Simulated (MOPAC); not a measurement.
**MNDO run of CH4Sb (SMILES [CH3][SbH])**

Aim: the vertical ionisation energy of CH4Sb at MNDO, from 2 runs. 

The results are computed with MOPAC 23.2.5.

8 further runs of the same task are left out: 8 set aside as unsound or not needed.

## (1) The molecule

CH4Sb: 6 atoms, total charge 0, spin state doublet. SMILES: `[CH3][SbH]`. Geometry: optimised at MNDO.

Bond lengths: C1–Sb2 2.038 Å, C1–H3 1.104 Å, C1–H4 1.103 Å, C1–H5 1.104 Å, Sb2–H6 1.548 Å. Angles: C1–Sb2–H6 97.0°, Sb2–C1–H3 110.8°, Sb2–C1–H4 108.6°, Sb2–C1–H5 110.9°, H3–C1–H4 108.9°, H3–C1–H5 108.6°, H4–C1–H5 108.9°.

## (2) Vibrational wavenumbers at MNDO

input.mop reads:

```
MNDO FORCE UHF DOUBLET THERMO(298,398,100) THREADS=1 AUX(PRECISION=6)
CH4Sb

C     -0.204528 +1    -0.345740 +1    -0.386658 +1
Sb     0.242247 +1     0.029209 +1     1.566308 +1
H     -0.899267 +1     0.415121 +1    -0.782812 +1
H     -0.683270 +1    -1.337467 +1    -0.454053 +1
H      0.708845 +1    -0.346102 +1    -1.006379 +1
H      0.896194 +1     1.415337 +1     1.346940 +1
```

Run with:

```sh
$ mopac input.mop
```

input.out, cut to the lines that bear on the results:

```text
MOPAC v23.2.5
MNDO CALCULATION RESULTS
[...]
           Empirical Formula: C H4 Sb  =     6 atoms
      MOLECULAR POINT GROUP   :   Cs
[...]
 DIPOLE           X         Y         Z       TOTAL
 POINT-CHG.     0.724    -0.492     0.900     1.256
 HYBRID        -0.998     0.428    -0.783     1.338
 SUM           -0.273    -0.064     0.118     0.304
          GRADIENT NORM =   0.03421
[...]
          ZERO POINT ENERGY      27.335 KCAL/MOL
[...]
 FREQUENCY           168.00         C 1 -- H 5         +34.8% (253.2%)      0.4%
[...]
 FREQUENCY           561.20         C 1 -- Sb2         +30.5% (130.3%)    100.0%
[...]
 FREQUENCY          2005.77         Sb2 -- H 6        +100.0% (100.0%)    100.0%
[...]
 FREQUENCY          3286.50         C 1 -- H 3         +49.2% ( 72.1%)     97.7%
[...]
 FREQUENCY          3290.95         C 1 -- H 4         +63.4% ( 81.9%)     99.1%
[...]
 FREQUENCY          3350.60         C 1 -- H 4         +35.3% ( 57.4%)     97.4%
[...]
   TEMP. (K)   PARTITION FUNCTION   H.O.F.    ENTHALPY  HEAT CAPACITY ENTROPY
                                   KCAL/MOL   CAL/MOLE    CAL/K/MOL  CAL/K/MOL
 298.00  VIB.     0.2129D+01                   707.2345     5.6307     3.8744
         ROT.     0.1141D+05                   888.2803     2.9808    21.5459
         INT.     0.2429D+05                  1595.5148     8.6115    25.4204
         TRA.     0.1564D+28                  1480.4672     4.9680    40.6714
         TOT.                       31.451    3075.9820    13.5795    66.0917
 298.00  VIB.     0.2129D+01                   707.2345     5.6307     3.8744
         ROT.     0.1141D+05                   888.2803     2.9808    21.5459
[...]
           FORCE CONSTANT IN CARTESIAN COORDINATES (Millidynes/A)
    ATOM   CHEMICAL       X               Y               Z
   NUMBER   SYMBOL  FORCE CONSTANT  FORCE CONSTANT  FORCE CONSTANT
      1       C        5.171915        8.264070        8.452989
      2      Sb        2.731383        0.708249        2.103295
      3       H        1.240285        5.424456        0.738759
      4       H        1.118698        1.813489        4.442589
      5       H        1.240392        1.998254        4.164855
      6       H        0.301408        0.540443        1.794720
[...]
 * JOB ENDED NORMALLY *
[...]
```

It took 0.1 s on 1 thread of Arm Neoverse N1, shared host.

## (3) The singlet cation: a single-point energy at MNDO

job.mop reads:

```
CHARGE=1 1SCF DISP MNDO AUX(PRECISION=6) THREADS=1
CH4Sb, MNDO

C -0.204528 1 -0.345740 1 -0.386658 1
Sb 0.242247 1 0.029209 1 1.566308 1
H -0.899267 1 0.415121 1 -0.782812 1
H -0.683270 1 -1.337467 1 -0.454053 1
H 0.708845 1 -0.346102 1 -1.006379 1
H 0.896194 1 1.415337 1 1.346940 1
```

Run with:

```sh
$ mopac job.mop
```

job.out, cut to the lines that bear on the results:

```text
MOPAC v23.2.5
MNDO CALCULATION RESULTS
[...]
           Empirical Formula: C H4 Sb  =     6 atoms
      MOLECULAR POINT GROUP   :   Cs
[...]
     SCF FIELD WAS ACHIEVED
[...]
                              SUM =        233.93873 KCAL/MOL = FINAL HEAT OF FORMATION
          TOTAL ENERGY            =       -296.90801 EV
          ELECTRONIC ENERGY       =       -707.87340 EV
          CORE-CORE REPULSION     =        410.96539 EV
          COSMO AREA              =         98.95 SQUARE ANGSTROMS
          COSMO VOLUME            =         87.81 CUBIC ANGSTROMS
          IONIZATION POTENTIAL    =         16.494580 EV
          HOMO LUMO ENERGIES (EV) =        -16.495 -8.679
          NO. OF FILLED LEVELS    =          6
          MOLECULAR WEIGHT        =        137.7926         POINT GROUP:  Cs
[...]
                             CARTESIAN COORDINATES
   1    C       -0.204528000    -0.345740000    -0.386658000
   2   Sb        0.242247000     0.029209000     1.566308000
   3    H       -0.899267000     0.415121000    -0.782812000
   4    H       -0.683270000    -1.337467000    -0.454053000
   5    H        0.708845000    -0.346102000    -1.006379000
   6    H        0.896194000     1.415337000     1.346940000
           Empirical Formula: C H4 Sb  =     6 atoms
      MOLECULAR POINT GROUP   :   Cs
[...]
              NET ATOMIC CHARGES AND DIPOLE CONTRIBUTIONS
  ATOM NO.   TYPE          CHARGE      No. of ELECS.   s-Pop       p-Pop
    1          C          -0.288979        4.2890     1.27439     3.01459
    2         Sb           1.266668        3.7333     1.89936     1.83397
    3          H           0.080708        0.9193     0.91929
    4          H           0.062982        0.9370     0.93702
    5          H           0.080327        0.9197     0.91967
    6          H          -0.201706        1.2017     1.20171
 DIPOLE           X         Y         Z       TOTAL
 POINT-CHG.    -0.336    -1.075     1.478     1.858
 HYBRID         0.131     0.591    -1.190     1.335
 SUM           -0.204    -0.484     0.289     0.600
[...]
 * JOB ENDED NORMALLY *
[...]
```

Wall time 0.04 s (1 thread of Arm Neoverse N1, shared host).

## (4) Results

At MNDO:

| quantity | value |
| --- | --- |
| run 2, MNDO: heat of formation | 31.5 kcal/mol |
| run 2, MNDO: lowest harmonic wavenumber | 168 cm⁻¹ |
| run 2, MNDO: highest harmonic wavenumber | 3351 cm⁻¹ |
| run 2, MNDO: zero-point energy | 114.4 kJ/mol |
| singlet cation: total energy | -10.91117 Eh |
| singlet cation: HOMO energy | -16.50 eV |
| singlet cation: LUMO energy | -8.68 eV |
| singlet cation: HOMO–LUMO gap | 7.82 eV |
| singlet cation: heat of formation | 233.9 kcal/mol |
| vertical ionisation energy (to the singlet cation) | 8.781 eV |

In words: The vertical ionisation energy comes to 8.78 eV (202 kcal/mol). Only the singlet of the ionised species was computed; a triplet could lie lower. All 12 modes (run 2, MNDO) are real, so the shape is a minimum at this level.
